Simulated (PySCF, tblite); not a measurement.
# C7H13Ga: geometry, infrared bands and NMR shifts

What infrared bands and NMR shifts should C7H13Ga (`[GaH2][CH2][C@H]1C=CCCC1`) show?

The runs use tblite 0.8.0 and PySCF 2.14.0, with density-fitted response routines of our own; the level of theory stands in each step. All values are computed, except where a source is named. Atoms are numbered from 0 throughout.

### Step 1. The starting structure

21 atoms, charge 0, multiplicity 1; geometry from: force field or distance geometry start.

Bonds of the start (Å): Ga0–C1 2.00, C1–C2 1.53, C2–C3 1.48, C3–C4 1.34, C4–C5 1.48, C5–C6 1.48, C6–C7 1.50, C7–C2 1.50, Ga0–H8 1.54, Ga0–H9 1.67, C1–H10 1.10, C1–H11 1.12, C2–H12 1.12, C3–H13 1.06, C4–H14 1.10, C5–H15 1.10, C5–H16 1.13, C6–H17 1.13, C6–H18 1.10, C7–H19 1.13, C7–H20 1.11.

### Step 2. Relaxing the molecule with GFN2-xTB

Job settings and geometry (Å):

```
{"job": {"kind": "relax", "xc": "GFN2-xTB", "basis": "xTB"}, "charge": 0, "multiplicity": 1}
Ga    -3.352100     0.660700    -0.701200
C     -1.907900    -0.521200     0.016700
C     -0.457800    -0.215300    -0.352200
C     -0.076100     1.144900     0.080700
C      1.230900     1.429100     0.068300
C      2.231900     0.443100    -0.399400
C      1.912000    -0.977600    -0.123700
C      0.476100    -1.237900     0.215000
H     -4.004500     0.253500    -2.034200
H     -3.120900     2.289500    -0.388200
H     -2.268200    -1.450500    -0.440700
H     -1.966600    -0.653400     1.128900
H     -0.431800    -0.204600    -1.469900
H     -0.740700     1.898600     0.429000
H      1.600000     2.419000     0.377000
H      2.488200     0.534100    -1.469500
H      3.181500     0.674400     0.161400
H      2.142100    -1.570300    -1.056500
H      2.578200    -1.361800     0.668600
H      0.189500    -2.252400    -0.196000
H      0.287300    -1.284800     1.308600
```

Launch:

```
> OMP_NUM_THREADS=1 python probes_run.py task.json out
```

This one command runs all jobs of the session in turn.

The program printed:

```text
step      E/eV     max force
  0    -618.61346    2.532
  1    -618.90074    1.763
  2    -618.97788    0.987
  3    -619.05464    0.659
  4    -619.12217    0.630
  5    -619.14872    0.601
  6    -619.20838    0.387
  7    -619.22488    0.281
  8    -619.23494    0.187
  9    -619.24084    0.203
 10    -619.24825    0.164
 11    -619.25425    0.157
 12    -619.25959    0.181
 13    -619.26478    0.235
 14    -619.27072    0.225
 15    -619.27592    0.132
 16    -619.27915    0.114
 17    -619.28131    0.145
 18    -619.28375    0.140
 19    -619.28663    0.107
 20    -619.28908    0.093
 21    -619.29052    0.072
 22    -619.29138    0.075
 23    -619.29219    0.071
 24    -619.29309    0.073
 25    -619.29392    0.085
 26    -619.29464    0.070
 27    -619.29533    0.058
 28    -619.29603    0.059
 29    -619.29669    0.060
 30    -619.29726    0.053
 31    -619.29779    0.046
 32    -619.29837    0.054
 33    -619.29897    0.051
 34    -619.29957    0.050
 35    -619.30021    0.052
 36    -619.30104    0.065
 37    -619.30212    0.080
 38    -619.30330    0.069
 39    -619.30430    0.056
 40    -619.30505    0.055
 41    -619.30569    0.055
 42    -619.30634    0.053
 43    -619.30705    0.059
 44    -619.30786    0.071
 45    -619.30882    0.080
 46    -619.31000    0.079
 47    -619.31140    0.085
 48    -619.31290    0.087
 49    -619.31437    0.078
 50    -619.31579    0.076
 51    -619.31731    0.089
 52    -619.31921    0.110
 53    -619.32178    0.123
 54    -619.32476    0.133
 55    -619.32723    0.131
 56    -619.32708    0.254
 57    -619.33061    0.136
 58    -619.33198    0.095
 59    -619.33474    0.094
 60    -619.33619    0.107
 61    -619.33834    0.109
 62    -619.34081    0.121
 63    -619.34522    0.152
 64    -619.35018    0.185
 65    -619.35644    0.180
 66    -619.36152    0.237
 67    -619.36044    0.348
 68    -619.37131    0.236
 69    -619.37675    0.182
 70    -619.38765    0.220
 71    -619.39700    0.217
 72    -619.40721    0.375
 73    -619.41851    0.291
 74    -619.42880    0.234
 75    -619.44082    0.217
 76    -619.44698    0.232
 77    -619.46156    0.237
 78    -619.46675    0.183
 79    -619.47119    0.293
 80    -619.47820    0.179
 81    -619.48720    0.140
 82    -619.49347    0.135
 83    -619.49721    0.115
 84    -619.49997    0.105
 85    -619.50291    0.095
 86    -619.50449    0.105
 87    -619.50567    0.075
 88    -619.50653    0.071
 89    -619.50721    0.052
 90    -619.50764    0.052
 91    -619.50813    0.052
 92    -619.50856    0.056
 93    -619.50905    0.041
 94    -619.50952    0.043
 95    -619.50990    0.045
 96    -619.51017    0.036
 97    -619.51038    0.029
 98    -619.51056    0.028
 99    -619.51072    0.028
100    -619.51086    0.031
101    -619.51101    0.038
102    -619.51120    0.034
103    -619.51137    0.032
104    -619.51150    0.028
105    -619.51161    0.028
106    -619.51177    0.030
107    -619.51201    0.036
108    -619.51240    0.042
109    -619.51291    0.056
110    -619.51355    0.064
111    -619.51440    0.081
112    -619.51557    0.082
113    -619.51684    0.077
114    -619.51795    0.069
115    -619.51880    0.068
116    -619.51963    0.083
117    -619.52059    0.067
118    -619.52185    0.057
119    -619.52270    0.053
120    -619.52342    0.050
121    -619.52412    0.056
122    -619.52472    0.048
123    -619.52520    0.058
124    -619.52562    0.054
125    -619.52600    0.033
126    -619.52622    0.028
127    -619.52643    0.029
128    -619.52662    0.030
129    -619.52680    0.029
130    -619.52693    0.025
131    -619.52703    0.023
132    -619.52713    0.024
133    -619.52726    0.026
134    -619.52743    0.030
135    -619.52768    0.033
136    -619.52808    0.044
137    -619.52869    0.050
138    -619.52949    0.056
139    -619.53014    0.064
140    -619.53055    0.077
141    -619.53134    0.064
142    -619.53218    0.036
143    -619.53281    0.029
144    -619.53322    0.041
145    -619.53347    0.036
146    -619.53364    0.031
147    -619.53377    0.022
148    -619.53387    0.020
149    -619.53401    0.021
150    -619.53414    0.023
151    -619.53436    0.026
152    -619.53453    0.024
153    -619.53465    0.023
154    -619.53477    0.024
155    -619.53489    0.021
156    -619.53499    0.016
157    -619.53506    0.017
158    -619.53510    0.014
159    -619.53514    0.011
160    -619.53517    0.012
161    -619.53518    0.011
162    -619.53520    0.009
```

Step by step: (not every step is listed)

| step | energy from step 0 (eV) | largest force (eV/Å) |
| --- | --- | --- |
| 0 | 0.0000 | 2.5320 |
| 1 | -0.2873 | 1.7625 |
| 2 | -0.3644 | 0.9870 |
| 3 | -0.4412 | 0.6594 |
| 4 | -0.5087 | 0.6302 |
| 5 | -0.5353 | 0.6015 |
| 6 | -0.5949 | 0.3867 |
| 7 | -0.6114 | 0.2807 |
| 8 | -0.6215 | 0.1870 |
| 22 | -0.6779 | 0.0749 |
| 36 | -0.6876 | 0.0646 |
| 50 | -0.7023 | 0.0760 |
| 64 | -0.7367 | 0.1851 |
| 78 | -0.8533 | 0.1832 |
| 92 | -0.8951 | 0.0564 |
| 106 | -0.8983 | 0.0300 |
| 120 | -0.9100 | 0.0505 |
| 134 | -0.9140 | 0.0303 |
| 148 | -0.9204 | 0.0203 |
| 157 | -0.9216 | 0.0171 |
| 158 | -0.9216 | 0.0137 |
| 159 | -0.9217 | 0.0108 |
| 160 | -0.9217 | 0.0116 |
| 161 | -0.9217 | 0.0112 |
| 162 | -0.9217 | 0.0093 |

Distances of close pairs at the start and the end, largest changes first:

| bond | before (Å) | after (Å) | change (Å) |
| --- | --- | --- | --- |
| Ga0–H9 | 1.675 | 1.587 | -0.088 |
| Ga0–H8 | 1.539 | 1.586 | +0.047 |
| C5–C6 | 1.482 | 1.526 | +0.044 |
| C7–H19 | 1.131 | 1.092 | -0.039 |
| C6–H17 | 1.129 | 1.092 | -0.037 |
| Ga0–C1 | 1.999 | 2.036 | +0.037 |
| C2–C7 | 1.497 | 1.532 | +0.036 |
| C3–H13 | 1.064 | 1.096 | +0.033 |

The final coordinates are the input of the step that follows.

### Step 3. Infrared spectrum with GFN2-xTB

Job settings and geometry (Å):

```
{"job": {"kind": "ir", "xc": "GFN2-xTB", "basis": "xTB"}, "charge": 0, "multiplicity": 1}
Ga    -3.194588     0.796515    -0.611897
C     -1.869537    -0.438997     0.317733
C     -0.533815    -0.346819    -0.435688
C     -0.021039     1.062454    -0.413823
C      1.240288     1.401236    -0.212787
C      2.330694     0.398714     0.013674
C      1.892863    -0.997454    -0.419216
C      0.509846    -1.307050     0.144014
H     -3.123916     1.055048    -2.174646
H     -4.391543     1.574018     0.081025
H     -2.203778    -1.484021     0.335768
H     -1.731273    -0.137368     1.364574
H     -0.717744    -0.617210    -1.490335
H     -0.783301     1.830767    -0.588770
H      1.537120     2.441097    -0.197497
H      3.225285     0.704125    -0.534381
H      2.591132     0.396568     1.077613
H      1.857142    -1.044385    -1.509550
H      2.614703    -1.738933    -0.071644
H      0.229299    -2.338019    -0.082172
H      0.533241    -1.193343     1.230661
```

The program printed:

```text
mode    cm-1     km/mol
  1      58.0      0.79
  2      83.1      0.59
  3      96.9      1.05
  4     129.2      1.12
  5     239.7      2.52
  6     269.2      0.99
  7     282.5      4.89
  8     341.1     79.96
  9     414.5    146.83
 10     442.7     15.35
 11     454.9     42.42
 12     503.7     19.76
 13     578.4     35.75
 14     648.0     73.66
 15     680.5     17.44
 16     715.6    495.88
 17     736.4     16.92
 18     837.2      9.95
 19     900.1      3.00
 20     909.9      3.17
 21     926.8      6.28
 22     961.0      5.03
 23     971.3      4.16
 24    1029.9      6.89
 25    1066.2      0.18
 26    1085.9      6.31
 27    1104.5      3.64
 28    1118.2      1.96
 29    1132.0      8.77
 30    1152.5      0.57
 31    1199.9      3.46
 32    1220.5      1.03
 33    1235.7      0.57
 34    1272.9      0.36
 35    1294.8     10.11
 36    1329.0      1.10
 37    1339.2      0.44
 38    1347.9      0.34
 39    1355.0      9.29
 40    1445.5      2.65
 41    1470.3      2.30
 42    1484.3      0.94
 43    1492.5      0.13
 44    1533.5    321.31
 45    1578.5    811.05
 46    1730.8      4.20
 47    2810.4     38.20
 48    2861.5    193.41
 49    2880.0     41.02
 50    2898.8     33.23
 51    2929.4     25.89
 52    2964.4     24.98
 53    2970.5     16.00
 54    2973.9     61.81
 55    2981.4     88.79
 56    2988.8     72.90
 57    3061.7     53.65
```

The strongest bands and the atoms that carry them (share of the mass-weighted mode):

| cm⁻¹ | km/mol | atoms |
| --- | --- | --- |
| 341 | 80.0 | H9 35 %, H8 32 % |
| 414 | 146.8 | H8 45 %, H9 34 % |
| 648 | 73.7 | H11 25 %, H10 24 %, C1 20 % |
| 716 | 495.9 | H8 48 %, H9 47 % |
| 1534 | 321.3 | H9 52 %, H8 45 % |
| 1578 | 811.0 | H8 52 %, H9 46 % |
| 2862 | 193.4 | H13 91 % |
| 2981 | 88.8 | H20 32 %, H19 27 %, H17 17 %, H18 16 % |

### Step 4. Shielding tensors: PBE0/pcSseg-1

Same as in step 3 but for these lines:

```diff
@@ -1,2 +1,2 @@
-{"job": {"kind": "ir", "xc": "GFN2-xTB", "basis": "xTB"}, "charge": 0, "multiplicity": 1}
+{"job": {"kind": "nmr", "xc": "PBE0", "basis": "pcSseg-1"}, "charge": 0, "multiplicity": 1}
 Ga    -3.194588     0.796515    -0.611897
```

With the program's defaults for keys left out, this is: GIAO PBE0/pcSseg-1 NMR shielding, non-relativistic, gas phase.

The program printed:

```text
coarse grid: 75816 points
cycle   1  E = -2198.4431449466  dE =  3.017e-01  |g| = 1.027e+00  |ddm| = 4.181e+00
cycle   2  E = -2198.3733815376  dE =  6.976e-02  |g| = 1.212e+00  |ddm| = 1.349e+00
cycle   3  E = -2198.5563809622  dE = -1.830e-01  |g| = 8.973e-02  |ddm| = 8.617e-01
cycle   4  E = -2198.5575166646  dE = -1.136e-03  |g| = 4.586e-02  |ddm| = 1.291e-01
cycle   5  E = -2198.5580263113  dE = -5.096e-04  |g| = 1.077e-02  |ddm| = 5.330e-02
cycle   6  E = -2198.5580517946  dE = -2.548e-05  |g| = 3.920e-03  |ddm| = 1.202e-02
cycle   7  E = -2198.5580553373  dE = -3.543e-06  |g| = 7.017e-04  |ddm| = 3.614e-03
final grid: 161584 points
cycle   8  E = -2198.5580180798  dE = -2.510e-09  |g| = 9.285e-04  |ddm| = 3.060e-03
cycle   9  E = -2198.5580177688  dE =  3.110e-07  |g| = 1.454e-03  |ddm| = 1.950e-03
cycle  10  E = -2198.5580182904  dE = -5.216e-07  |g| = 1.343e-04  |ddm| = 1.204e-03
cycle  11  E = -2198.5580182950  dE = -4.537e-09  |g| = 2.926e-05  |ddm| = 1.602e-04
cycle  12  E = -2198.5580182952  dE = -2.265e-10  |g| = 4.273e-06  |ddm| = 3.629e-05
converged SCF energy = -2198.5580182952

GIAO shielding tensors (ppm)
atom      isotropic    diamagn.    paramagn.     s11        s22        s33       span
  0 Ga    1092.130    2636.166   -1544.035    808.941   1052.281   1415.168    606.227
  1 C      151.551     250.701     -99.150    122.121    153.184    179.346     57.225
  2 C      145.997     248.873    -102.876    133.818    148.081    156.091     22.273
  3 C       43.496     260.144    -216.648    -65.336     61.777    134.046    199.382
  4 C       51.962     253.440    -201.478    -58.283     56.627    157.542    215.826
  5 C      157.569     248.044     -90.475    147.684    159.865    165.156     17.472
  6 C      160.582     247.338     -86.756    157.844    160.298    163.603      5.759
  7 C      148.723     246.706     -97.982    132.917    150.274    162.979     30.063
  8 H       24.739      27.544      -2.804     20.021     21.754     32.444     12.423
  9 H       24.691      26.745      -2.054     19.106     21.097     33.870     14.764
 10 H       30.554      30.173       0.380     25.661     29.602     36.398     10.737
 11 H       30.229      31.087      -0.858     26.074     30.376     34.237      8.163
 12 H       28.746      33.204      -4.457     24.667     28.708     32.864      8.197
 13 H       26.501      33.687      -7.186     23.529     24.834     31.140      7.612
 14 H       25.718      30.975      -5.257     23.316     25.837     28.002      4.686
 15 H       29.640      28.670       0.970     25.075     27.408     36.435     11.360
 16 H       29.592      29.736      -0.143     26.285     26.856     35.636      9.351
 17 H       30.120      30.867      -0.747     26.112     28.424     35.824      9.711
 18 H       29.931      29.367       0.564     24.851     27.978     36.963     12.111
 19 H       29.714      31.550      -1.836     25.048     29.351     34.743      9.695
 20 H       30.598      32.300      -1.702     26.316     30.862     34.615      8.300
```

Run time: 69 s. Hardware: 1 thread of Arm Neoverse V1, shared host; peak memory 1 GiB.

The references, computed at this level on geometries of the same kind, shield at (ppm): 1H TMS 31.72, 13C TMS 186.9. Their shielding less the atom's gives the shift. The references are single molecules in the gas phase. Atoms listed in one row are averaged.

| atoms | environment | σ (ppm) | δ (ppm) |
| --- | --- | --- | --- |
| C3 | alkene CH | 43.5 | 143.4 |
| C4 | alkene CH | 52.0 | 135.0 |
| C2 | allylic sp3 CH | 146.0 | 40.9 |
| C7 | sp3 CH2 in a ring | 148.7 | 38.2 |
| C1 | sp3 CH2 bonded to Ga | 151.6 | 35.4 |
| C5 | allylic sp3 CH2 | 157.6 | 29.4 |
| C6 | sp3 CH2 in a ring | 160.6 | 26.3 |
| H8, H9 | hydrogen on a Ga bonded to C | 24.72 | 7.00 |
| H14 | hydrogen on an alkene CH | 25.72 | 6.00 |
| H13 | hydrogen on an alkene CH | 26.50 | 5.22 |
| H12 | hydrogen on an allylic sp3 CH | 28.75 | 2.97 |
| H16 | hydrogen on an allylic sp3 CH2 | 29.59 | 2.12 |
| H15 | hydrogen on an allylic sp3 CH2 | 29.64 | 2.08 |
| H19 | hydrogen on an sp3 CH2 in a ring | 29.71 | 2.00 |
| H18 | hydrogen on an sp3 CH2 in a ring | 29.93 | 1.79 |
| H17 | hydrogen on an sp3 CH2 in a ring | 30.12 | 1.60 |
| H11 | hydrogen on an sp3 CH2 bonded to Ga | 30.23 | 1.49 |
| H10 | hydrogen on an sp3 CH2 bonded to Ga | 30.55 | 1.16 |
| H20 | hydrogen on an sp3 CH2 in a ring | 30.60 | 1.12 |
| Ga0 | Ga bonded to C, 2 H | 1092 | – |

The run also stored atomic charges by several schemes (e):

| atoms | Mulliken | IAO | Hirshfeld | ESP fit |
| --- | --- | --- | --- | --- |
| Ga0 | 0.49 | 0.51 | 0.42 | 0.80 |
| C1 | -0.52 | -0.53 | -0.18 | -0.81 |
| C2 | -0.32 | -0.10 | -0.03 | 0.67 |
| C3 | -0.13 | -0.15 | -0.05 | -0.56 |
| C4 | -0.14 | -0.16 | -0.05 | -0.02 |
| C5 | -0.17 | -0.26 | -0.07 | -0.14 |
| C6 | -0.21 | -0.25 | -0.07 | 0.02 |
| C7 | -0.14 | -0.25 | -0.07 | -0.19 |

Mayer bond orders: Ga0–C1 0.83, C1–C2 1.01, C2–C3 0.97, C3–C4 1.96, C4–C5 1.04, C5–C6 1.05, C6–C7 1.04, C7–C2 1.01.

Ring of atoms C2, C3, C4, C5, C6, C7: NICS(0) -0.8, NICS(1) -2.0, NICS(1)zz 2.5 ppm (means of both faces).

The fields below are evaluated on a grid from the run's orbitals.

Frontier orbitals at PBE0/pcSseg-1, with the share of their density that lies nearest to each atom:

| orbital | energy (eV) | lies on |
| --- | --- | --- |
| HOMO | -7.11 | C3, C4 about 30 % each; H12 6 % |
| LUMO | -1.42 | Ga0 45 %; H8, H9 about 15 % each; H13 13 % |

ELF in a plane through or near 10 of the atoms.

Ten even steps from '0' (0.00) to '9' (1.00):
```
0000000000000000000000000000
0000000000000000000000000000
0000000000000000000000000000
0000000000487000000000000000
0000000000899200200000000000
0000000310699208980000000000
0000007993453559980012452000
0000008997873739930114898100
0000006993575436201342999200
0000000247730697132662898100
0000000137653623877231464000
0000003998692977747521110000
0000007999676563677320000000
0000005996159830899300000000
0000000340079960899300000000
0000000000059930154000000000
0000000000002100000000000000
0000000000000000000000000000
0000000000000000000000000000
0000000000000000000000000000
```
The map spans 14.3 Å across and 10.5 Å up, centred on the molecule. Atoms in the plane (x, y in Å): Ga0 (3.3, 0.3), C2 (0.5, -0.4), C3 (0.2, 1.1), C4 (-1.0, 1.6), C5 (-2.2, 0.7), C7 (-0.7, -1.2), H13 (1.1, 1.7), H15 (-3.0, 1.3), H18 (-2.9, -1.3), H19 (-0.6, -2.2).

On the surface of density 0.002 e/bohr³ the electrostatic potential runs from -0.56 V near C3 to 2.35 V near Ga0.

### Step 5. Results

| quantity | value |
| --- | --- |
| strongest single infrared mode (GFN2-xTB) | 1578 cm⁻¹, 811 km/mol |
| zero-point energy (GFN2-xTB) | 106.5 kcal/mol |
| 13C shifts against TMS (PBE0/pcSseg-1) | 143.4, 135.0, 40.9, 38.2, 35.4, 29.4, 26.3 ppm |
| 1H shifts against TMS (PBE0/pcSseg-1, means over atoms taken as alike) | 7.00, 6.00, 5.22, 2.97, 2.12, 2.08, 2.00, 1.79, 1.60, 1.49, 1.16, 1.12 ppm |
| shieldings of Ga (PBE0/pcSseg-1) | Ga0 1092.1 ppm |
| surface potential, least and greatest | -0.56 V and 2.35 V |

What this shows: Over 162 steps the energy fell by 0.922 eV; of the close pairs, Ga0–H9 changed most, 1.675 to 1.587 Å. No mode is imaginary among the 57: a minimum at this level. The strongest single mode, at 1578 cm⁻¹, moves mainly H8 and H9. GFN2-xTB is a fitted tight-binding method: band positions and strengths are rough. Its intensities can rank the bands wrongly. At PBE0/pcSseg-1: The largest span, 606 ppm, is at Ga0, where the paramagnetic term is -1544 ppm. At PBE0/pcSseg-1, counted by nearest atom on the grid, the HOMO lies on C3, C4 about 30 % each; H12 6 %, the LUMO on Ga0 45 %; H8, H9 about 15 % each. Spin-orbit coupling is left out, which matters for shieldings and couplings at and beside the heavy atoms.
